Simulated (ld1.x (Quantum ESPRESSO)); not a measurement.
**Pseudopotential generation for Cm: PAW, PBE**

Aim: build the potential from the settings below, then test how well it stands in for the atom: other configurations, scattering, ghost states and the plane-wave cutoff that it needs.

The numbers are computed with ld1.x (Quantum ESPRESSO) 7.5 (PBE, scalar-relativistic, spin-unpolarised reference atom).

### Step 1. The atom and the settings

Typed settings, in words:

| Property | Result |
| --- | --- |
| element | curium (Cm, Z = 96) |
| type | PAW |
| frozen core | [Xe] 4f14 5d10 |
| valence charge | 18 |
| reference configuration | 5f7 6s2 6p6 6d1 7s2 7p0 |
| partial waves | 6s (bound): rcut 1.95, rcutus 2.30 bohr; 7s (bound): rcut 1.95, rcutus 2.30 bohr; 6p (bound): rcut 2.30, rcutus 2.60 bohr; 7p (bound, empty): rcut 2.30, rcutus 2.60 bohr; 6d (bound): rcut 2.25, rcutus 3.10 bohr; 6d channel at 0.25 Ry: rcut 2.25, rcutus 3.10 bohr; 5f (bound): rcut 1.40, rcutus 1.55 bohr; 5f channel at 1.8 Ry: rcut 1.40, rcutus 1.55 bohr |
| local potential | all-electron potential smoothed inside 3.06 bohr (lloc = -1) |
| core correction | Bessel-smoothed model core, default radius (core density twice the valence density) |
| augmentation charge | BG, radius 1.25 bohr |

### Step 2. The generation run

Contents of Cm.in:

```
 &input
   title='Cm', zed=96., rel=1, dft='PBE', iswitch=3,
   config='[Rn] 5f7 6d1 7s2 7p0',
   nld=4, rlderiv=3.35, eminld=-6.0, emaxld=5.0, deld=0.02
 /
 &inputp
   pseudotype=3, lpaw=.true., tm=.true., lloc=-1, rcloc=3.06,
   nlcc=.true., new_core_ps=.true.,
   which_augfun='BG', rmatch_augfun=1.25,
   file_pseudopw='Cm.UPF', file_wfcaegen='ae.wfc', file_wfcncgen='nc.wfc', file_beta='beta', file_chi='chi', file_wfcusgen='us.wfc'
 /
8
6S  1  0   2.00   0.00  1.95  2.30  0.0
7S  2  0   2.00   0.00  1.95  2.30  0.0
6P  2  1   6.00   0.00  2.30  2.60  0.0
7P  3  1   0.00   0.00  2.30  2.60  0.0
6D  3  2   1.00   0.00  2.25  3.10  0.0
6D  3  2   0.00   0.25  2.25  3.10  0.0
5F  4  3   7.00   0.00  1.40  1.55  0.0
5F  4  3   0.00   1.80  1.40  1.55  0.0
 &test
   configts(1)='5f7 6s2 6p6 6d1 7s2 7p0'
 /
```

Run with:

```
$ ld1.x < Cm.in > Cm.out
```

The output, Cm.out (without the banner and most projector matrices):

```text
     Program LD1 v.7.5
     --------------------------- All-electron run ----------------------------

     Cm
     scalar relativistic calculation

     atomic number is 96.00
     dft =PBE   lsd =0 sic =0 latt =0  beta=0.20 tr2=1.0E-14
     Exchange-correlation= PBE
                           (   1   4   3   4   0   0   0)
     mesh =1295 r(mesh) = 100.54967 a.u. xmin = -7.00 dx = 0.01250
     1 Ry =  13.60569312 eV, c = 137.03599908

     n l     nl                  e(Ry)          e(Ha)          e(eV)
     1 0     1S 1( 2.00)     -9480.2851     -4740.1425   -128985.8495
     2 0     2S 1( 2.00)     -1802.1916      -901.0958    -24520.0662
     2 1     2P 1( 6.00)     -1471.7735      -735.8868    -20024.4991
     3 0     3S 1( 2.00)      -461.4382      -230.7191     -6278.1860
     3 1     3P 1( 6.00)      -370.7350      -185.3675     -5044.1065
     4 0     4S 1( 2.00)      -120.7101       -60.3550     -1642.3446
     4 1     4P 1( 6.00)       -91.1636       -45.5818     -1240.3438
     3 2     3D 1(10.00)      -297.6655      -148.8328     -4049.9459
     5 0     5S 1( 2.00)       -27.5122       -13.7561      -374.3226
     5 1     5P 1( 6.00)       -18.1903        -9.0951      -247.4914
     4 2     4D 1(10.00)       -63.3729       -31.6865      -862.2323
     6 0     6S 1( 2.00)        -4.1198        -2.0599       -56.0523
     5 2     5D 1(10.00)        -8.8965        -4.4482      -121.0430
     4 3     4F 1(14.00)       -34.5674       -17.2837      -470.3137
     6 1     6P 1( 6.00)        -1.9073        -0.9536       -25.9496
     5 3     5F 1( 7.00)        -0.4998        -0.2499        -6.7995
     6 2     6D 1( 1.00)        -0.1475        -0.0737        -2.0065
     7 0     7S 1( 2.00)        -0.3327        -0.1663        -4.5265
     7 1     7P 1( 0.00)        -0.0818        -0.0409        -1.1125

     final scf error:  4.9E-15 reached in  34 iterations

     Etot =  -62451.317556 Ry,  -31225.658778 Ha, -849693.461798 eV

     Ekin =   75031.873197 Ry,   37515.936599 Ha, 1020860.641167 eV
     Encl = -159527.234796 Ry,  -79763.617398 Ha,-2170478.601395 eV
     Eh   =   23064.046772 Ry,   11532.023386 Ha,  313802.342558 eV
     Exc  =   -1020.002730 Ry,    -510.001365 Ha,  -13877.844128 eV

     normalization and overlap integrals

     s(1S/1S) =  1.000000  <r> =   0.0128  <r2> =    0.0002  r(max) =   0.0075
     s(2S/2S) =  1.000000  <r> =   0.0536  <r2> =    0.0034  r(max) =   0.0450
     s(2P/2P) =  1.000000  <r> =   0.0506  <r2> =    0.0031  r(max) =   0.0392
     s(3S/3S) =  1.000000  <r> =   0.1385  <r2> =    0.0220  r(max) =   0.1285
     s(3P/3P) =  1.000000  <r> =   0.1439  <r2> =    0.0240  r(max) =   0.1318
     s(4S/4S) =  1.000000  <r> =   0.2986  <r2> =    0.1006  r(max) =   0.2860
     s(4P/4P) =  1.000000  <r> =   0.3237  <r2> =    0.1189  r(max) =   0.3082
     s(3D/3D) =  1.000000  <r> =   0.1312  <r2> =    0.0201  r(max) =   0.1079
     s(5S/5S) =  1.000000  <r> =   0.6128  <r2> =    0.4196  r(max) =   0.5831
     s(5P/5P) =  1.000000  <r> =   0.6923  <r2> =    0.5377  r(max) =   0.6526
     s(4D/4D) =  1.000000  <r> =   0.3351  <r2> =    0.1291  r(max) =   0.3082
     s(6S/6S) =  1.000000  <r> =   1.3433  <r2> =    2.0162  r(max) =   1.2345
     s(5D/5D) =  1.000000  <r> =   0.8043  <r2> =    0.7343  r(max) =   0.7303
     s(4F/4F) =  1.000000  <r> =   0.3275  <r2> =    0.1250  r(max) =   0.2653
     s(6P/6P) =  1.000000  <r> =   1.6819  <r2> =    3.1899  r(max) =   1.4891
     s(5F/5F) =  1.000000  <r> =   1.2305  <r2> =    1.8751  r(max) =   0.9145
     s(6D/6D) =  1.000000  <r> =   3.2064  <r2> =   12.6184  r(max) =   2.2494
     s(7S/7S) =  1.000000  <r> =   3.8264  <r2> =   16.6147  r(max) =   3.2322
     s(7P/7P) =  1.000000  <r> =   5.9891  <r2> =   41.5126  r(max) =   4.8218

     ------------------------ End of All-electron run ------------------------

     --------------------- Generating PAW atomic setup --------------------

      Generating local potential from pseudized AE potential:
      Matching radius rcloc =   3.0600

      Local pseudo, rcloc= 3.036 Estimated cut-off energy=     2.68 Ry

      Computing core charge for nlcc:

       r > 0.95 : true rho core
      Core charge pseudized with two Bessel functions
      Integrated core pseudo-charge :  30.65
      Wfc-us  6S rcutus= 2.306  Estimated cut-off energy=    10.70 Ry
      Wfc-us  7S rcutus= 2.306  Estimated cut-off energy=    21.58 Ry
      Wfc-us  6P rcutus= 2.613  Estimated cut-off energy=    12.56 Ry
      Wfc-us  7P rcutus= 2.613  Estimated cut-off energy=    23.01 Ry
      Wfc-us  6D rcutus= 3.113  Estimated cut-off energy=    11.76 Ry
      Wfc-us  6D rcutus= 3.113  Estimated cut-off energy=    13.54 Ry
      Wfc-us  5F rcutus= 1.546  Estimated cut-off energy=    66.36 Ry
      Wfc-us  5F rcutus= 1.546  Estimated cut-off energy=    98.95 Ry

     Required augmentation: BG   radius:    1.250000
     Message from routine us2paw:
     WARNING: using Bloechl style augmentation functions is not a good idea, as analytical overlap are not implemented in pwscf: use BESSEL or GAUSS instead.
     Message from routine us2paw:
     WARNING: using Bloechl style augmentation functions is not a good idea, as analytical overlap are not implemented in pwscf: use BESSEL or GAUSS instead.
     Message from routine us2paw:
     WARNING: using Bloechl style augmentation functions is not a good idea, as analytical overlap are not implemented in pwscf: use BESSEL or GAUSS instead.
     Message from routine us2paw:
     WARNING: using Bloechl style augmentation functions is not a good idea, as analytical overlap are not implemented in pwscf: use BESSEL or GAUSS instead.
     [... 1 repeated line left out ...]
     WARNING: using Bloechl style augmentation functions is not a good idea, as analytical overlap are not implemented in pwscf: use BESSEL or GAUSS instead.
     [... 1 repeated line left out ...]
     WARNING: using Bloechl style augmentation functions is not a good idea, as analytical overlap are not implemented in pwscf: use BESSEL or GAUSS instead.
     [... 1 repeated line left out ...]
     WARNING: using Bloechl style augmentation functions is not a good idea, as analytical overlap are not implemented in pwscf: use BESSEL or GAUSS instead.
     [... 1 repeated line left out ...]
     WARNING: using Bloechl style augmentation functions is not a good idea, as analytical overlap are not implemented in pwscf: use BESSEL or GAUSS instead.
     [... 1 repeated line left out ...]
     WARNING: using Bloechl style augmentation functions is not a good idea, as analytical overlap are not implemented in pwscf: use BESSEL or GAUSS instead.
     [... 1 repeated line left out ...]
     WARNING: using Bloechl style augmentation functions is not a good idea, as analytical overlap are not implemented in pwscf: use BESSEL or GAUSS instead.
     [... 1 repeated line left out ...]
     WARNING: using Bloechl style augmentation functions is not a good idea, as analytical overlap are not implemented in pwscf: use BESSEL or GAUSS instead.
     [... 1 repeated line left out ...]
     WARNING: using Bloechl style augmentation functions is not a good idea, as analytical overlap are not implemented in pwscf: use BESSEL or GAUSS instead.
     [... 1 repeated line left out ...]
     WARNING: using Bloechl style augmentation functions is not a good idea, as analytical overlap are not implemented in pwscf: use BESSEL or GAUSS instead.
     [... 1 repeated line left out ...]
     WARNING: using Bloechl style augmentation functions is not a good idea, as analytical overlap are not implemented in pwscf: use BESSEL or GAUSS instead.
     [... 1 repeated line left out ...]
     WARNING: using Bloechl style augmentation functions is not a good idea, as analytical overlap are not implemented in pwscf: use BESSEL or GAUSS instead.
     [... 1 repeated line left out ...]
     WARNING: using Bloechl style augmentation functions is not a good idea, as analytical overlap are not implemented in pwscf: use BESSEL or GAUSS instead.
     [... 1 repeated line left out ...]
     WARNING: using Bloechl style augmentation functions is not a good idea, as analytical overlap are not implemented in pwscf: use BESSEL or GAUSS instead.
     [... 1 repeated line left out ...]
     WARNING: using Bloechl style augmentation functions is not a good idea, as analytical overlap are not implemented in pwscf: use BESSEL or GAUSS instead.
     [... 1 repeated line left out ...]
     WARNING: using Bloechl style augmentation functions is not a good idea, as analytical overlap are not implemented in pwscf: use BESSEL or GAUSS instead.
     [... 1 repeated line left out ...]
     WARNING: using Bloechl style augmentation functions is not a good idea, as analytical overlap are not implemented in pwscf: use BESSEL or GAUSS instead.
     [... 1 repeated line left out ...]
     WARNING: using Bloechl style augmentation functions is not a good idea, as analytical overlap are not implemented in pwscf: use BESSEL or GAUSS instead.
     [... 1 repeated line left out ...]
     WARNING: using Bloechl style augmentation functions is not a good idea, as analytical overlap are not implemented in pwscf: use BESSEL or GAUSS instead.
     [... 1 repeated line left out ...]
     WARNING: using Bloechl style augmentation functions is not a good idea, as analytical overlap are not implemented in pwscf: use BESSEL or GAUSS instead.
     [... 1 repeated line left out ...]
     WARNING: using Bloechl style augmentation functions is not a good idea, as analytical overlap are not implemented in pwscf: use BESSEL or GAUSS instead.
     [... 1 repeated line left out ...]
     WARNING: using Bloechl style augmentation functions is not a good idea, as analytical overlap are not implemented in pwscf: use BESSEL or GAUSS instead.
     [... 1 repeated line left out ...]
     WARNING: using Bloechl style augmentation functions is not a good idea, as analytical overlap are not implemented in pwscf: use BESSEL or GAUSS instead.
     [... 1 repeated line left out ...]
     WARNING: using Bloechl style augmentation functions is not a good idea, as analytical overlap are not implemented in pwscf: use BESSEL or GAUSS instead.
     [... 1 repeated line left out ...]
     WARNING: using Bloechl style augmentation functions is not a good idea, as analytical overlap are not implemented in pwscf: use BESSEL or GAUSS instead.
     [... 1 repeated line left out ...]
     WARNING: using Bloechl style augmentation functions is not a good idea, as analytical overlap are not implemented in pwscf: use BESSEL or GAUSS instead.
     [... 1 repeated line left out ...]
     WARNING: using Bloechl style augmentation functions is not a good idea, as analytical overlap are not implemented in pwscf: use BESSEL or GAUSS instead.
     Gaussians generated with zeta:    21.622500

     Estimated PAW energy =-1181.139252 Ryd

     The PAW screened D coefficients
    -0.22602     0.80328     0.00000     0.00000     0.00000     0.00000
     0.00000     0.00000
     0.80328     0.23269     0.00000     0.00000     0.00000     0.00000
     0.00000     0.00000
     0.00000     0.00000    -0.99181    -0.05523     0.00000     0.00000
     0.00000     0.00000
     0.00000     0.00000    -0.05523    -0.11929     0.00000     0.00000
     0.00000     0.00000
     0.00000     0.00000     0.00000     0.00000    -0.13680    -0.09615
     0.00000     0.00000
     0.00000     0.00000     0.00000     0.00000    -0.09615    -0.06522
     0.00000     0.00000
     0.00000     0.00000     0.00000     0.00000     0.00000     0.00000
    -5.40741    -3.30945
     0.00000     0.00000     0.00000     0.00000     0.00000     0.00000
    -3.30945    -2.89514

     The PAW descreened D coefficients (US)
    -3.48974    -2.04270     0.00000     0.00000     0.00000     0.00000
     0.00000     0.00000
    -2.04270    -1.63458     0.00000     0.00000     0.00000     0.00000
     0.00000     0.00000
     0.00000     0.00000    -0.54622    -1.14856     0.00000     0.00000
     0.00000     0.00000
     0.00000     0.00000    -1.14856    -0.84052     0.00000     0.00000
     0.00000     0.00000
     0.00000     0.00000     0.00000     0.00000     0.36087     0.32515
     0.00000     0.00000
     0.00000     0.00000     0.00000     0.00000     0.32515     0.28497
     0.00000     0.00000
     0.00000     0.00000     0.00000     0.00000     0.00000     0.00000
    -3.22949    -2.05655
     0.00000     0.00000     0.00000     0.00000     0.00000     0.00000
    -2.05655    -2.19597

     ------------------- End of pseudopotential generation -------------------

     [... the all-electron block is printed once more ...]


     Computing logarithmic derivative in   3.33483
     Computing logarithmic derivative in   3.33483
     Computing the partial wave expansion
     R is outside the sphere for l=    0 j= 0.00
     R is outside the sphere for l=    0 j= 0.00
     R is outside the sphere for l=    1 j= 0.00
     R is outside the sphere for l=    1 j= 0.00
     R is outside the sphere for l=    2 j= 0.00
     R is outside the sphere for l=    2 j= 0.00
     R is outside the sphere for l=    3 j= 0.00
     R is outside the sphere for l=    3 j= 0.00

     ---------------------- Testing the pseudopotential ----------------------

     Cm
     scalar relativistic calculation

     atomic number is 96.00   valence charge is 18.00
     dft = SLA  PW   PBX  PBC   lsd =0 sic =0 latt =0  beta=0.20 tr2=1.0E-14
     mesh =1295 r(mesh) = 100.54967 xmin = -7.00 dx = 0.01250

     n l     nl             e AE (Ry)        e PS (Ry)    De AE-PS (Ry)
     4 3     5F   1( 7.00)       -0.49976       -0.49977        0.00001
     1 0     6S   1( 2.00)       -4.11977       -4.11973       -0.00003
     2 1     6P   1( 6.00)       -1.90726       -1.90726       -0.00001
     3 2     6D   1( 1.00)       -0.14747       -0.14747        0.00000
     2 0     7S   1( 2.00)       -0.33269       -0.33267       -0.00001
     3 1     7P   1( 0.00)       -0.08176       -0.08176       -0.00001

     eps = 1.3E-15  iter = 12

     Etot =  -62451.317556 Ry,  -31225.658778 Ha, -849693.461798 eV
     Etotps = -1181.139251 Ry,    -590.569626 Ha,  -16070.218188 eV

     Ekin =     391.778736 Ry,     195.889368 Ha,    5330.421248 eV
     Encl =    -726.546715 Ry,    -363.273358 Ha,   -9885.171648 eV
     Ehrt =     173.631403 Ry,      86.815701 Ha,    2362.375582 eV
     Ecxc =   -1020.002674 Ry,    -510.001337 Ha,  -13877.843371 eV
     (Ecc =    -102.126341 Ry,     -51.063170 Ha,   -1389.499653 eV)

     ---------------------- End of pseudopotential test ----------------------
```

It took 2.3 s on 1 thread of Neoverse-V2, shared host. (Generation and the later configuration tests together.)

All-electron and pseudo partial waves u(r) = r·R(r), from the program's wave files:

```
r (bohr)    7s AE    7s PS    6d AE   6d PS
   0.155   0.0089   0.2265   0.0234  0.0008
   0.310   0.0383   0.4249   0.1243  0.0065
   0.465  -0.1717   0.5719  -0.1322  0.0212
   0.620  -0.0936   0.6526  -0.2549  0.0477
   0.775   0.0973   0.6625  -0.1974  0.0874
   0.930   0.2346   0.6077  -0.0515  0.1397
   1.085   0.2757   0.5022   0.1115  0.2021
   1.240   0.2377   0.3643   0.2571  0.2711
   1.395   0.1504   0.2133   0.3737  0.3419
   1.550   0.0397   0.0650   0.4604  0.4098
   1.705  -0.0760  -0.0698   0.5209  0.4700
   1.860  -0.1855  -0.1862   0.5598  0.5192
   2.015  -0.2829  -0.2842   0.5820  0.5551
   2.170  -0.3656  -0.3659   0.5916  0.5772
   2.325  -0.4331  -0.4331   0.5917  0.5863
   2.480  -0.4861  -0.4861   0.5852  0.5846
   2.635  -0.5259  -0.5259   0.5739  0.5748
   2.790  -0.5543  -0.5543   0.5593  0.5600
   2.945  -0.5726  -0.5726   0.5425  0.5427
   3.100  -0.5825  -0.5825   0.5243  0.5243
   3.255  -0.5853  -0.5853   0.5052  0.5052
   3.410  -0.5821  -0.5821   0.4856  0.4856
   3.565  -0.5740  -0.5740   0.4657  0.4657
   3.720  -0.5618  -0.5618   0.4458  0.4458
   3.875  -0.5464  -0.5464   0.4260  0.4260
   4.030  -0.5286  -0.5286   0.4064  0.4064
```

(Continued in part 2 of 2.)
